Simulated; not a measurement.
# CH4F2Si: a reaction over two bond lengths

A grid of calculations on CH₄F₂Si, to see where the energy is lowest and how it rises around there.

Method: RKS r2SCAN-D4/def2-SVP; program: unnamed code.

## (1) Reference run: CH₄F₂Si, relaxed

Input file input.yaml:

```yaml
crystal:
  periodic: [false, false, false]
  atoms:
    - { symbol: Si, position_ang: [-0.446696, 0.252281, 0.688008] }
    - { symbol: H, position_ang: [0.548378, -1.329516, 0.76461] }
    - { symbol: C, position_ang: [0.39218, 0.112606, -0.932655] }
    - { symbol: H, position_ang: [0.509362, -1.063982, -0.192442] }
    - { symbol: F, position_ang: [-0.400245, 1.447499, 1.794544] }
    - { symbol: F, position_ang: [-1.992423, -0.242726, 0.644859] }
    - { symbol: H, position_ang: [-0.062389, 0.384477, -1.90633] }
    - { symbol: H, position_ang: [1.451834, 0.439261, -0.860493] }
basis:
  gaussian: { orbitals: def2-SVP }
hamiltonian:
  xc: r2scan
  dispersion: d4
output:
  forces: true
relax:
  f_tol: 0.02
  max_steps: 120
  constraints: [{ distance: [1, 3] }, { distance: [0, 1] }, { distance: [2, 3] }]
  escape_saddle: false
```

Run with:

```console
$ dft run input.yaml --threads 1 --pin off --max-ram 2560MiB --backend cpu --events-out ev --progress --plain --runs-dir out
```

Standard output, cut to the lines that bear on the results:

```text
Warning: RAYON_NUM_THREADS=1 ignored (pool sized by the plan → 1); use --threads N
[...]
Functional definition: r2SCAN
[...]
882 factors; their error is unknown
[...]
mean field -14402.16034679 eV, -529.2696306095 hartree, gradient 9.4e-6 eV, S^2 0.000000; 0 other end points of the search recorded, 0 dependent functions left out
[...]
reference -14402.16035504 eV, -529.2696309129 hartree; 21, 21 occupied and 59, 59 virtual orbitals, 882 factors
relax step   1: F+E_penalty+E_count = -14402.19403770 eV  Δ(F+E_penalty+E_count) = +0.000e0 eV  max|allowed force component| = 4.834e-1 eV/Å  Δτ_max = 0.0000 Å  (28 SCF iters, accepted)
[...]
relax step   4: F+E_penalty+E_count = -14402.20969150 eV  Δ(F+E_penalty+E_count) = -5.220e-4 eV  max|allowed force component| = 4.487e-2 eV/Å  Δτ_max = 0.0179 Å  (32 SCF iters, accepted)
[...]
relax step   5: F+E_penalty+E_count = -14402.21006027 eV  Δ(F+E_penalty+E_count) = -3.688e-4 eV  max|allowed force component| = 1.519e-2 eV/Å  Δτ_max = 0.0075 Å  (33 SCF iters, accepted)
  distance H 1 - H 3 held at 0.993971 Å   reaction = -2.8945e0 eV/Å
  distance Si 0 - H 1 held at 1.870327 Å   reaction = +2.1286e0 eV/Å
  distance C 2 - H 3 held at 1.394993 Å   reaction = +5.3759e-1 eV/Å
882 factors; their error is unknown
[...]
mean field -14402.17656765 eV, -529.2702267151 hartree, gradient 1.9e-5 eV, S^2 0.000000; 1 other end points of the search recorded, 0 dependent functions left out
[...]
reference -14402.17657590 eV, -529.2702270186 hartree; 21, 21 occupied and 59, 59 virtual orbitals, 882 factors
Total energy: -14402.21006853 eV, -529.2714578497 hartree
Atom 0 at    -0.442700     0.261220     0.669045 Å, force     1.144834    -1.792556     0.112512 eV/Å
Atom 1 at     0.549880    -1.320368     0.776220 Å, force    -0.964481     1.006987     2.661681 eV/Å
Atom 2 at     0.387524     0.121664    -0.929918 Å, force     0.033024    -0.459164     0.282071 eV/Å
Atom 3 at     0.492696    -1.048754    -0.178209 Å, force    -0.202388     1.242916    -3.064350 eV/Å
Atom 4 at    -0.402589     1.421037     1.789278 Å, force    -0.004536    -0.002223     0.010100 eV/Å
Atom 5 at    -1.968370    -0.246017     0.638436 Å, force    -0.006227     0.000134    -0.001704 eV/Å
Atom 6 at    -0.063411     0.388791    -1.898187 Å, force    -0.002504     0.002740    -0.000789 eV/Å
Atom 7 at     1.446971     0.422327    -0.866562 Å, force     0.002278     0.001165     0.000479 eV/Å
Dipole moment:     0.189517     0.071057    -0.213697 e Å
```

Wall time 54 s (1 thread of AMD EPYC (Zen 3), shared host); peak memory 0.17 GiB.

The steps of the relaxation:

```tsv
step	energy from step 1 (eV)	largest force component (eV/Å)
1	0.0000	0.4834
2	-0.0102	0.2883
3	-0.0151	0.0802
4	-0.0157	0.0449
5	-0.0160	0.0152
```

Distances of close pairs at the start and the end, largest changes first:

```tsv
bond	before (Å)	after (Å)	change (Å)
Si1–C3	1.830	1.807	-0.023
Si1–F5	1.629	1.613	-0.016
Si1–F6	1.624	1.608	-0.016
C3–H8	1.111	1.103	-0.008
C3–H7	1.108	1.101	-0.007
```

## (2) The grid

- distance H2–H4 (bond that forms): 7 values from 0.666 to 1.866 Å
- distance C3–H4 (bond that breaks): 7 values from 0.963 to 2.163 Å

Relaxed at each point: all other coordinates. Energies count from a guessed transition structure relaxed with its forming and breaking bonds held. Points are written as (first, second).

Of the runs on the grid, 3 are shown in the steps below; the others differ only in the two coordinates.

## (3) Grid point (1.621 Å, 1.918 Å)

Input file input.yaml:

```yaml
crystal:
  periodic: [false, false, false]
  atoms:
    - { symbol: Si, position_ang: [-0.35097, 0.093414, 0.681249] }
    - { symbol: H, position_ang: [0.319931, -1.115209, 1.24376] }
    - { symbol: C, position_ang: [0.411527, 0.429323, -0.932873] }
    - { symbol: H, position_ang: [0.515476, -1.392229, -0.341378] }
    - { symbol: F, position_ang: [-0.317938, 1.303501, 1.754228] }
    - { symbol: F, position_ang: [-1.913349, -0.266835, 0.478614] }
    - { symbol: H, position_ang: [-0.162315, 0.390237, -1.866209] }
    - { symbol: H, position_ang: [1.49764, 0.5577, -1.017291] }
basis:
  gaussian: { orbitals: def2-SVP }
hamiltonian:
  xc: r2scan
  dispersion: d4
output:
  forces: true
relax:
  f_tol: 0.02
  max_steps: 50
  escape_saddle: false
  constraints: [{ distance: [1, 3] }, { distance: [2, 3] }]
scf:
  lower_state_search: "off"
```

Run with:

```console
$ dft run input.yaml --threads 1 --pin off --max-ram 2560MiB --backend cpu --events-out ev --progress --plain --runs-dir out
```

Standard output:

```text
Warning: RAYON_NUM_THREADS=1 ignored (pool sized by the plan → 1); use --threads N
The last accepted step is kept in <dir> (removed where the run ends without a failure and the disk answers)
Engine: dft, x86_64-unknown-linux-gnu
Functional definition: r2SCAN
  parameter k0 = 0.174
  parameter k1 = 0.065
  parameter a1 = 4.9479
  exchange = r2scan_x(k0 = k0, k1 = k1, a1 = a1)
  correlation = r2scan_c
these checks for a lower state are left out or cut short: stability, starts, cluster_reference, orbital_swaps, neighbouring_geometries, increment
882 factors; their error is unknown
mean field evaluation 1: about -14393.9061 eV, gradient 6.1e1 eV
mean field evaluation 2: about -14376.6215 eV, gradient 9.3e1 eV
mean field evaluation 4: about -14402.0236 eV, gradient 1.0e1 eV
mean field evaluation 8: about -14402.4507 eV, gradient 2.2e-1 eV
mean field evaluation 16: about -14402.3923 eV, gradient 7.9e-5 eV
mean field -14402.39229251 eV, -529.2781544576 hartree, gradient 2.6e-6 eV, S^2 0.000000; 0 other end points of the search recorded, 0 dependent functions left out
the calculation of the forces begins
reference -14402.39230057 eV, -529.2781547540 hartree; 21, 21 occupied and 59, 59 virtual orbitals, 882 factors
relax step   1: F+E_penalty+E_count = -14402.42520367 eV  Δ(F+E_penalty+E_count) = +0.000e0 eV  max|allowed force component| = 5.253e-1 eV/Å  Δτ_max = 0.0000 Å  (16 SCF iters, accepted)
  distance H 1 - H 3 held at 1.621000 Å   reaction = -8.2627e-1 eV/Å
  distance C 2 - H 3 held at 1.918000 Å   reaction = +3.1995e0 eV/Å
these checks for a lower state are left out or cut short: stability, starts, cluster_reference, orbital_swaps, neighbouring_geometries, increment
882 factors; their error is unknown
mean field -14402.34781947 eV, -529.2765201035 hartree, gradient 1.9e-6 eV, S^2 0.000000; 0 other end points of the search recorded, 0 dependent functions left out
the calculation of the forces begins
reference -14402.34782760 eV, -529.2765204025 hartree; 21, 21 occupied and 59, 59 virtual orbitals, 882 factors
relax step   2: F+E_penalty+E_count = -14402.37974940 eV  Δ(F+E_penalty+E_count) = +4.545e-2 eV  max|allowed force component| = 8.232e-1 eV/Å  Δτ_max = 0.1730 Å  (19 SCF iters, rejected (line search))
  distance H 1 - H 3 held at 1.621000 Å   reaction = -8.2875e-1 eV/Å
  distance C 2 - H 3 held at 1.918000 Å   reaction = +2.1596e0 eV/Å
these checks for a lower state are left out or cut short: stability, starts, cluster_reference, orbital_swaps, neighbouring_geometries, increment
882 factors; their error is unknown
mean field evaluation 32: about -14402.4345 eV, gradient 2.0e-6 eV
mean field -14402.43447190 eV, -529.2797045215 hartree, gradient 2.0e-6 eV, S^2 0.000000; 0 other end points of the search recorded, 0 dependent functions left out
the calculation of the forces begins
reference -14402.43447999 eV, -529.2797048188 hartree; 21, 21 occupied and 59, 59 virtual orbitals, 882 factors
relax step   3: F+E_penalty+E_count = -14402.46691394 eV  Δ(F+E_penalty+E_count) = -4.171e-2 eV  max|allowed force component| = 2.842e-1 eV/Å  Δτ_max = 0.0843 Å  (19 SCF iters, accepted)
  distance H 1 - H 3 held at 1.621000 Å   reaction = -8.1079e-1 eV/Å
  distance C 2 - H 3 held at 1.918000 Å   reaction = +2.8420e0 eV/Å
these checks for a lower state are left out or cut short: stability, starts, cluster_reference, orbital_swaps, neighbouring_geometries, increment
882 factors; their error is unknown
mean field -14402.43318558 eV, -529.2796572501 hartree, gradient 2.1e-6 eV, S^2 0.000000; 0 other end points of the search recorded, 0 dependent functions left out
the calculation of the forces begins
reference -14402.43319363 eV, -529.2796575459 hartree; 21, 21 occupied and 59, 59 virtual orbitals, 882 factors
relax step   4: F+E_penalty+E_count = -14402.46537957 eV  Δ(F+E_penalty+E_count) = +1.534e-3 eV  max|allowed force component| = 3.998e-1 eV/Å  Δτ_max = 0.0742 Å  (20 SCF iters, rejected (line search))
  distance H 1 - H 3 held at 1.621000 Å   reaction = -8.3871e-1 eV/Å
  distance C 2 - H 3 held at 1.918000 Å   reaction = +2.9188e0 eV/Å
these checks for a lower state are left out or cut short: stability, starts, cluster_reference, orbital_swaps, neighbouring_geometries, increment
882 factors; their error is unknown
mean field -14402.44289524 eV, -529.2800140736 hartree, gradient 1.9e-6 eV, S^2 0.000000; 0 other end points of the search recorded, 0 dependent functions left out
the calculation of the forces begins
reference -14402.44290332 eV, -529.2800143705 hartree; 21, 21 occupied and 59, 59 virtual orbitals, 882 factors
relax step   5: F+E_penalty+E_count = -14402.47506137 eV  Δ(F+E_penalty+E_count) = -8.147e-3 eV  max|allowed force component| = 6.709e-2 eV/Å  Δτ_max = 0.0362 Å  (21 SCF iters, accepted)
  distance H 1 - H 3 held at 1.621000 Å   reaction = -8.1138e-1 eV/Å
  distance C 2 - H 3 held at 1.918000 Å   reaction = +2.8585e0 eV/Å
these checks for a lower state are left out or cut short: stability, starts, cluster_reference, orbital_swaps, neighbouring_geometries, increment
882 factors; their error is unknown
mean field -14402.44352599 eV, -529.2800372533 hartree, gradient 2.0e-6 eV, S^2 0.000000; 0 other end points of the search recorded, 0 dependent functions left out
the calculation of the forces begins
reference -14402.44353405 eV, -529.2800375496 hartree; 21, 21 occupied and 59, 59 virtual orbitals, 882 factors
relax step   6: F+E_penalty+E_count = -14402.47507964 eV  Δ(F+E_penalty+E_count) = -1.827e-5 eV  max|allowed force component| = 1.124e-1 eV/Å  Δτ_max = 0.0500 Å  (20 SCF iters, accepted)
  distance H 1 - H 3 held at 1.621000 Å   reaction = -7.5360e-1 eV/Å
  distance C 2 - H 3 held at 1.918000 Å   reaction = +2.7508e0 eV/Å
these checks for a lower state are left out or cut short: stability, starts, cluster_reference, orbital_swaps, neighbouring_geometries, increment
882 factors; their error is unknown
mean field -14402.44321674 eV, -529.2800258885 hartree, gradient 2.0e-6 eV, S^2 0.000000; 0 other end points of the search recorded, 0 dependent functions left out
the calculation of the forces begins
reference -14402.44322479 eV, -529.2800261845 hartree; 21, 21 occupied and 59, 59 virtual orbitals, 882 factors
relax step   7: F+E_penalty+E_count = -14402.47489180 eV  Δ(F+E_penalty+E_count) = +1.878e-4 eV  max|allowed force component| = 1.342e-1 eV/Å  Δτ_max = 0.0582 Å  (20 SCF iters, rejected (line search))
  distance H 1 - H 3 held at 1.621000 Å   reaction = -7.9533e-1 eV/Å
  distance C 2 - H 3 held at 1.918000 Å   reaction = +2.7929e0 eV/Å
these checks for a lower state are left out or cut short: stability, starts, cluster_reference, orbital_swaps, neighbouring_geometries, increment
882 factors; their error is unknown
mean field evaluation 64: about -14402.4463 eV, gradient 1.3e-1 eV
mean field -14402.44632354 eV, -529.2801400612 hartree, gradient 2.0e-6 eV, S^2 0.000000; 0 other end points of the search recorded, 0 dependent functions left out
the calculation of the forces begins
reference -14402.44633160 eV, -529.2801403574 hartree; 21, 21 occupied and 59, 59 virtual orbitals, 882 factors
relax step   8: F+E_penalty+E_count = -14402.47812482 eV  Δ(F+E_penalty+E_count) = -3.045e-3 eV  max|allowed force component| = 4.156e-2 eV/Å  Δτ_max = 0.0254 Å  (20 SCF iters, accepted)
  distance H 1 - H 3 held at 1.621000 Å   reaction = -7.9944e-1 eV/Å
  distance C 2 - H 3 held at 1.918000 Å   reaction = +2.8106e0 eV/Å
these checks for a lower state are left out or cut short: stability, starts, cluster_reference, orbital_swaps, neighbouring_geometries, increment
882 factors; their error is unknown
mean field -14402.44643326 eV, -529.2801440936 hartree, gradient 8.4e-7 eV, S^2 0.000000; 0 other end points of the search recorded, 0 dependent functions left out
the calculation of the forces begins
reference -14402.44644132 eV, -529.2801443898 hartree; 21, 21 occupied and 59, 59 virtual orbitals, 882 factors
relax step   9: F+E_penalty+E_count = -14402.47825220 eV  Δ(F+E_penalty+E_count) = -1.274e-4 eV  max|allowed force component| = 9.359e-3 eV/Å  Δτ_max = 0.0049 Å  (15 SCF iters, accepted)
  distance H 1 - H 3 held at 1.621000 Å   reaction = -7.9112e-1 eV/Å
  distance C 2 - H 3 held at 1.918000 Å   reaction = +2.8102e0 eV/Å
Total energy: -14402.47826026 eV, -529.2813137141 hartree
Atom 0 at    -0.324694     0.059736     0.669513 Å, force     0.009359    -0.002492    -0.003454 eV/Å
Atom 1 at     0.352067    -1.098434     1.315287 Å, force    -0.032088     0.140787     0.777735 eV/Å
Atom 2 at     0.429867     0.415134    -0.944832 Å, force    -0.011690    -2.636709     0.975917 eV/Å
Atom 3 at     0.419044    -1.383565    -0.279033 Å, force     0.047612     2.494871    -1.753508 eV/Å
Atom 4 at    -0.341286     1.288602     1.726161 Å, force    -0.003409    -0.000054    -0.002487 eV/Å
Atom 5 at    -1.879016    -0.323594     0.445050 Å, force    -0.005504     0.001307     0.001658 eV/Å
Atom 6 at    -0.168367     0.506122    -1.859304 Å, force    -0.004407     0.001861     0.001250 eV/Å
Atom 7 at     1.512387     0.535902    -1.072742 Å, force     0.000127     0.000430     0.002889 eV/Å
Dipole moment:     0.381574    -0.098823    -0.356664 e Å
Checks for a lower state left out: stability, starts, cluster_reference, orbital_swaps, neighbouring_geometries, increment
```

Wall time 58 s (1 thread of AMD EPYC (Zen 3), shared host); peak memory 0.13 GiB.

Relaxation path: (the energy doesn't fall at every step)

```tsv
step	energy from step 1 (eV)	largest force component (eV/Å)
1	0.0000	0.5253
2	0.0455	0.8232
3	-0.0417	0.2842
4	-0.0402	0.3998
5	-0.0499	0.0671
6	-0.0499	0.1124
7	-0.0497	0.1342
8	-0.0529	0.0416
9	-0.0530	0.0094
```

Distances of close pairs at the start and the end, largest changes first:

```tsv
bond	before (Å)	after (Å)	change (Å)
Si1–H2	1.492	1.489	-0.004
Si1–F5	1.618	1.621	+0.003
Si1–C3	1.816	1.817	+0.001
Si1–F6	1.616	1.617	+0.000
C3–H7	1.096	1.097	+0.000
C3–H8	1.097	1.097	-0.000
```

Energy on the map's scale: −26 kJ/mol.

[end of part 1 of 2]
